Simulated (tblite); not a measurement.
# doublet CH3B2Br+: levels of theory compared

Aim: a comparison of 3 runs (GFN1-xTB, GFN2-xTB, IPEA1-xTB) of doublet CH3B2Br+. The job is set up through an ASE script.

Program for the calculation: tblite 0.8.0.

14 further runs of the same task are left out: 14 set aside as unsound or not needed.

## Step 1: The structure to begin with

The species is CH3B2Br+ (7 atoms), meant as a doublet with charge +1. SMILES of the parent species: `BrB1BC1`. The shape is that of a GFN2-xTB optimisation. That shape belongs to the parent species and isn't relaxed for this state.

Bond lengths: Br1–B2 1.870 Å, B2–B3 1.529 Å, B2–C4 1.588 Å, B3–C4 1.561 Å, B3–H5 1.159 Å, C4–H6 1.087 Å, C4–H7 1.084 Å. Some angles: Br1–B2–B3 163.7°, Br1–B2–C4 127.8°, B3–B2–C4 60.1°, B2–B3–C4 61.8°, B2–C4–B3 58.1°, B2–B3–H5 156.8°, C4–B3–H5 126.9°, B2–C4–H6 104.0°, B2–C4–H7 141.3°, B3–C4–H6 138.1°.

## Step 2: Energy and gradient at GFN1-xTB (run 1)

The input, geom.xyz:

```xyz
7

Br    -2.149710    -1.515930     0.554150
B     -0.510090    -0.823280    -0.019420
B      0.978370    -0.504770    -0.166570
C     -0.012030     0.682700     0.050140
H      2.012080    -0.463200    -0.688760
H     -0.591980     1.114900     0.861290
H      0.273360     1.509590    -0.590840
```

The input, xtb_job.py:

```python
import json
import numpy as np
from ase.io import read
from tblite.ase import TBLite
from ase.units import Hartree
from ase.units import Debye

atoms = read("geom.xyz")
start = atoms.get_positions()

atoms.calc = TBLite(
    method="GFN1-xTB",
    charge=1,
    multiplicity=2,
    accuracy=0.1,
    spin_polarization=1.0,
)
print(f"Energy: {atoms.get_potential_energy() / Hartree:.6f} Eh")
print(f"Dipole: {np.linalg.norm(atoms.get_dipole_moment()) / Debye:.4f} D")
print("Charges:", np.round(atoms.get_charges(), 4))
print("Forces (eV/angstrom):")
for a, F in zip(atoms, atoms.get_forces()):
    print(f"{a.symbol:<2} {F[0]:11.6f} {F[1]:11.6f} {F[2]:11.6f}")
json.dump(dict(energy=atoms.get_potential_energy(), forces=atoms.get_forces().tolist(), dipole=atoms.get_dipole_moment().tolist(), charges=atoms.get_charges().tolist(),
               symbols=atoms.get_chemical_symbols(), start=start.tolist(), final=atoms.positions.tolist()), open("results.json", "w"))
```

Launch:

```console
$ python xtb_job.py
```

Standard output:

```text
------------------------------------------------------------
  cycle        total energy    energy error   density error
------------------------------------------------------------
      1     -9.776556266064  -9.9114847E+00   4.2774269E-01
      2     -9.818943068445  -4.2386802E-02   2.5862237E-01
      3     -9.796830576631   2.2112492E-02   1.4884389E-01
      4     -9.828127406688  -3.1296830E-02   6.9547458E-02
      5     -9.844583273341  -1.6455867E-02   1.9276840E-02
      6     -9.845509056572  -9.2578323E-04   8.6617653E-03
      7     -9.845591589256  -8.2532685E-05   4.2987213E-03
      8     -9.845622336817  -3.0747561E-05   2.0176213E-03
      9     -9.845636946673  -1.4609856E-05   1.9687415E-04
     10     -9.845636864820   8.1852656E-08   2.1898321E-04
     11     -9.845637005916  -1.4109585E-07   4.4922415E-05
     12     -9.845637011558  -5.6416170E-09   1.1202871E-05
     13     -9.845637011563  -4.9720228E-12   8.9640195E-06
     14     -9.845637011799  -2.3580071E-10   1.9475444E-06
------------------------------------------------------------

 total:                                   0.016 sec
Energy: -9.845637 Eh
Dipole: 1.3314 D
Charges: [ 0.11    0.3695  0.285  -0.1366  0.0614  0.147   0.1638]
Forces (eV/angstrom):
Br   -0.535554   -0.565435    0.267735
B    -1.786844   -0.115525   -0.437870
B     1.423802    1.806521    0.059014
C     0.991448   -0.400109    0.607730
H     0.104157   -0.547346   -0.089421
H    -0.155220   -0.069338    0.043060
H    -0.041790   -0.108769   -0.450247
```

It took 1.8 s on 1 thread of Intel Xeon at 2.50GHz (Skylake/Cascade Lake), shared host; peak memory 0.09 GiB.

## Step 3: Energy and forces at GFN2-xTB (run 2)

The input, xtb_job.py:

```python
"""GFN2-xTB energy and gradient with ASE"""
import json
import numpy as np
from ase import Atoms
from tblite.ase import TBLite
from ase.units import kcal, mol as mol_
from ase.units import Debye

mol = Atoms(
    symbols=["Br", "B", "B", "C", "H", "H", "H"],
    positions=[
        [-2.149710, -1.515930, 0.554150],
        [-0.510090, -0.823280, -0.019420],
        [0.978370, -0.504770, -0.166570],
        [-0.012030, 0.682700, 0.050140],
        [2.012080, -0.463200, -0.688760],
        [-0.591980, 1.114900, 0.861290],
        [0.273360, 1.509590, -0.590840],
    ],
)
start = mol.get_positions()

mol.calc = TBLite(method="GFN2-xTB", charge=1, multiplicity=2, accuracy=0.1)
print(f"Potential energy: {mol.get_potential_energy() / (kcal / mol_):.6f} kcal/mol")
print(f"Dipole: {np.linalg.norm(mol.get_dipole_moment()) / Debye:.4f} D")
for a, q in zip(mol, mol.get_charges()):
    print(f"{a.symbol}{a.index + 1} {q:+.4f}")
print("Forces (eV/angstrom):")
for a, F in zip(mol, mol.get_forces()):
    print(f"{a.symbol:<2} {F[0]:11.6f} {F[1]:11.6f} {F[2]:11.6f}")
json.dump(dict(energy=mol.get_potential_energy(), forces=mol.get_forces().tolist(), dipole=mol.get_dipole_moment().tolist(), charges=mol.get_charges().tolist(),
               symbols=mol.get_chemical_symbols(), start=start.tolist(), final=mol.positions.tolist()), open("results.json", "w"))
```

Launch:

```console
$ python xtb_job.py
```

Standard output:

```text
------------------------------------------------------------
  cycle        total energy    energy error   density error
------------------------------------------------------------
      1     -9.468690671306  -9.5714341E+00   4.2487440E-01
      2     -9.506350058705  -3.7659387E-02   2.7102828E-01
      3     -9.589218023827  -8.2867965E-02   1.6859181E-01
      4     -9.587929341860   1.2886820E-03   9.9509064E-02
      5     -9.665460910132  -7.7531568E-02   4.8920029E-02
      6     -9.652915898758   1.2545011E-02   4.5935760E-02
      7     -9.665165271551  -1.2249373E-02   1.4829521E-02
      8     -9.666224911943  -1.0596404E-03   1.0351691E-02
      9     -9.666807632564  -5.8272062E-04   5.3900498E-03
     10     -9.666879652551  -7.2019987E-05   1.8456761E-03
     11     -9.666861357081   1.8295470E-05   1.9940823E-03
     12     -9.666880372368  -1.9015287E-05   8.4297246E-04
     13     -9.666883094060  -2.7216915E-06   3.5190831E-04
     14     -9.666884070336  -9.7627556E-07   1.2823382E-04
     15     -9.666884123000  -5.2664324E-08   2.0810345E-05
     16     -9.666884125114  -2.1140885E-09   1.3920183E-05
     17     -9.666884124569   5.4516391E-10   1.0066765E-05
     18     -9.666884125323  -7.5426243E-10   1.6505079E-06
------------------------------------------------------------

 total:                                   0.013 sec
Potential energy: -6066.061372 kcal/mol
Dipole: 1.4633 D
Br1 +0.1572
B2 +0.3117
B3 +0.2348
C4 -0.1569
H5 +0.0818
H6 +0.1763
H7 +0.1951
Forces (eV/angstrom):
Br    1.072591    0.162209   -0.345828
B    -2.697604   -0.351259    0.403307
B     0.924699    1.724906   -0.343679
C     0.850288   -1.071872    0.417520
H    -0.015696   -0.443328    0.140948
H    -0.141837    0.074095   -0.016112
H     0.007558   -0.094752   -0.256156
```

It took 0.52 s on 1 thread of Intel Xeon at 2.50GHz (Skylake/Cascade Lake), shared host.

## Step 4: Energy and gradient at IPEA1-xTB (run 3)

The input, run.py:

```python
# IPEA1-xTB energy and gradient with ASE
import json
import numpy as np
from ase import Atoms
from ase.units import Bohr
from tblite.ase import TBLite
from ase.units import kcal, mol as mol_
from ase.units import Debye

system = Atoms(["Br", "B", "B", "C", "H", "H", "H"], positions=Bohr * np.array([
    [-4.062363, -2.864693, 1.047192],
    [-0.963930, -1.555774, -0.036698],
    [1.848851, -0.953877, -0.314772],
    [-0.022733, 1.290116, 0.094751],
    [3.802280, -0.875321, -1.301568],
    [-1.118680, 2.106856, 1.627602],
    [0.516576, 2.852712, -1.116526],
]))
start = system.get_positions()

system.calc = TBLite(
    method="IPEA1-xTB",
    charge=1,
    multiplicity=2,
    accuracy=0.1,
    spin_polarization=1.0,
)
print(f"Potential energy: {system.get_potential_energy() / (kcal / mol_):.6f} kcal/mol")
print(f"Dipole: {np.linalg.norm(system.get_dipole_moment()) / Debye:.4f} D")
for a, q in zip(system, system.get_charges()):
    print(f"{a.symbol}{a.index + 1} {q:+.4f}")
print("Forces (eV/angstrom):")
for a, F in zip(system, system.get_forces()):
    print(f"{a.symbol:<2} {F[0]:11.6f} {F[1]:11.6f} {F[2]:11.6f}")
json.dump(dict(energy=system.get_potential_energy(), forces=system.get_forces().tolist(), dipole=system.get_dipole_moment().tolist(), charges=system.get_charges().tolist(),
               symbols=system.get_chemical_symbols(), start=start.tolist(), final=system.positions.tolist()), open("results.json", "w"))
```

Launch:

```console
$ python run.py
```

Standard output:

```text
------------------------------------------------------------
  cycle        total energy    energy error   density error
------------------------------------------------------------
      1     -10.35749521580  -1.0558894E+01   3.9836046E-01
      2     -10.26658244199   9.0912774E-02   2.6350331E-01
      3     -10.30505037358  -3.8467932E-02   2.1644307E-01
      4     -10.49202218169  -1.8697181E-01   1.8690539E-02
      5     -10.49383822791  -1.8160462E-03   8.4683644E-03
      6     -10.49412401595  -2.8578804E-04   5.6896802E-03
      7     -10.49420821592  -8.4199971E-05   2.7799984E-03
      8     -10.49422861640  -2.0400484E-05   9.1384546E-04
      9     -10.49422949578  -8.7937874E-07   3.9194521E-04
     10     -10.49422994858  -4.5279551E-07   1.1297598E-04
     11     -10.49422997657  -2.7992133E-08   3.0261801E-05
     12     -10.49422998137  -4.7965312E-09   6.1630800E-06
     13     -10.49422998140  -3.1651126E-11   1.3364547E-06
------------------------------------------------------------

 total:                                   0.014 sec
Potential energy: -6585.228735 kcal/mol
Dipole: 1.4287 D
Br1 +0.2095
B2 +0.1542
B3 +0.0682
C4 +0.0148
H5 +0.1372
H6 +0.2038
H7 +0.2124
Forces (eV/angstrom):
Br   -0.473815   -0.359881    0.272129
B    -3.926706   -1.822686   -0.035384
B     2.807340    1.732663   -0.563309
C     1.334503    0.579000    0.992508
H     0.783701   -0.415520   -0.170657
H    -0.587190    0.130124    0.069902
H     0.062166    0.156300   -0.565188
```

Run time: 0.41 s. Hardware: 1 thread of Intel Xeon at 2.50GHz (Skylake/Cascade Lake), shared host.

## Step 5: All runs side by side

| run | level | spin polarization | energy (Eh) | largest force (eV/Å) | wall time |
| --- | --- | --- | --- | --- | --- |
| 1 | GFN1-xTB | 1 | -9.845637 | 2.301 | 1.8 s |
| 2 | GFN2-xTB | – | -9.666884 | 2.750 | 0.52 s |
| 3 | IPEA1-xTB | 1 | -10.494230 | 4.329 | 0.41 s |

## Step 6: Outcome

| quantity | value |
| --- | --- |
| run 3: total energy | -10.49423 Eh |
| run 3: largest force on an atom | 4.329 eV/Å |

What this shows: Force-field and semi-empirical energies have zeros of their own, so their totals don't compare. All runs together took 2.7 s, the longest 1.8 s.
